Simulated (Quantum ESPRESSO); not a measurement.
Write the native input for Quantum ESPRESSO 7.5 that does the following.

```yaml
Task: single point
Functional: PBEsol
Potentials_or_basis: GBRV 1.5 PBEsol
Cutoff: 612 eV
Density_cutoff: 4898 eV
k_mesh: 18 × 18 × 18
Occupations: methfessel-paxton, width 0.1 eV
Spin: no spin polarisation
Mixing_beta: 0.5
Most_SCF_iterations: 120
SCF_threshold: 2e-10 Ry
```

Crystal: Mo.

```
Mo
1.0
    -1.44000    1.44000    1.44000
     1.44000   -1.44000    1.44000
     1.44000    1.44000   -1.44000
Mo
1
Cartesian
  0.0000 0.0000 0.0000
```

The cell was built by a generator and needn't be a form met in nature.

These files were run (other wordings do the same):

pw.in

```
&CONTROL
  calculation = 'scf'
  prefix = 'pwscf'
  outdir = './tmp'
  pseudo_dir = './pseudo'
  tprnfor = .true.
  tstress = .true.
  disk_io = 'nowf'
/
&SYSTEM
  ibrav = 0
  nat = 1
  ntyp = 1
  ecutwfc = 45
  ecutrho = 360
  nbnd = 13
  occupations = 'smearing'
  smearing = 'mp'
  degauss = 0.00734986
/
&ELECTRONS
  conv_thr = 2d-10
  electron_maxstep = 120
  mixing_beta = 0.5
/
ATOMIC_SPECIES
Mo    95.9500 mo_pbesol_v1.uspp.F.UPF
CELL_PARAMETERS angstrom
  -1.4400000000    1.4400000000    1.4400000000
   1.4400000000   -1.4400000000    1.4400000000
   1.4400000000    1.4400000000   -1.4400000000
ATOMIC_POSITIONS crystal
Mo     0.0000000000    0.0000000000    0.0000000000
K_POINTS automatic
18 18 18 0 0 0
```

Potentials or basis: GBRV 1.5 PBEsol.

Launch:

```console
$ OMP_NUM_THREADS=1 pw.x -in pw.in > pw.out
```

Results of the run:

```json
{"Pressure": "113.6 GPa", "Band gap on the k mesh": "none (metal or under the smearing width)"}
```

Caveat: the pressure on the cell as given is tens of GPa.

It took 35 s on 1 thread of AMD EPYC 7571, with other jobs on the host, peak memory 0.07 GiB.
